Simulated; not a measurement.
**NaTlS2: a single-point run**

Aim: a sound single-point run of NaTlS2. The structure is shown as the input types it. The cell is built on a prototype (ordering on zincblende) and needn't be the phase found in nature.

Computed with an electronic-structure code (density functional or hybrid calculation with the settings of its input, plane waves (as first typed), unless a step's input says otherwise).

## 1. The starting structure

The structure is tetragonal, space group P-4m2 (No. 115). The conventional cell has a = 4.104 Å, b = 4.104 Å, c = 6.639 Å, α = 90.00°, β = 90.00°, γ = 90.00°. Na (site symmetry -4m2) has 4 S at 2.73 Å as nearest neighbours. S (site symmetry 2mm) is surrounded by 2 Tl at 2.55 Å and 2 Na at 2.73 Å. Tl (site symmetry -4m2) is surrounded by 4 S at 2.55 Å.

As a file:

```cif
data_structure
_symmetry_space_group_name_H-M 'P 1'
_symmetry_Int_Tables_number 1
_cell_length_a 4.1045
_cell_length_b 4.1045
_cell_length_c 6.6389
_cell_angle_alpha 90.000
_cell_angle_beta 90.000
_cell_angle_gamma 90.000
_cell_volume 111.85
loop_
_atom_site_label
_atom_site_type_symbol
_atom_site_fract_x
_atom_site_fract_y
_atom_site_fract_z
_atom_site_occupancy
Na1 Na 0.00000 0.00000 0.00000 1
S1 S 0.00000 0.50000 0.27087 1
Tl1 Tl 0.50000 0.50000 0.50000 1
S2 S 0.50000 0.00000 0.72913 1
```

## 2. Running it

input.yaml

```yaml
crystal:
  lattice:
    - [4.1044901738, 0.0, 0.0]
    - [0.0, 4.1044901738, 0.0]
    - [0.0, 0.0, 6.6389352781]
  atoms:
    - { symbol: Na, position: [0.0, 0.0, 0.0] }
    - { symbol: S, position: [0.0, 0.5, 0.270866925] }
    - { symbol: Tl, position: [0.5, 0.5, 0.5] }
    - { symbol: S, position: [0.5, 0.0, 0.729133075] }
kpoints:
  mp_grid: { grid: [4, 4, 4] }
hamiltonian:
  xc: pbe
scf:
  occupations: { method: fixed }
  n_extra_bands: 5
  mixing: { beta: 5.0 }
  max_iter: 85
output:
  forces: true
  stress: true
  eigenvalues: true
```

Command:

```bash
dft run input.yaml --threads 4 --pin off --max-ram 3686MiB --backend cpu --events-out ev --progress --plain --runs-dir out
```

**Question.** How will this run end, and is anything wrong with its input?

The program refused the input before any cycle. The line that matters: «invalid value for `scf.mixing.beta`: must be finite and in (0, 1]; got 5»

Look at the input: scf.mixing.beta is 5.0. A value lies outside the range that the key allows.

The cure: delete scf.mixing.beta (the default then holds).

The run behind this (4 atoms in its input) lasted 0.02 s of wall time on 4 threads of Arm Neoverse N1. The host was shared, and the program was a development build.
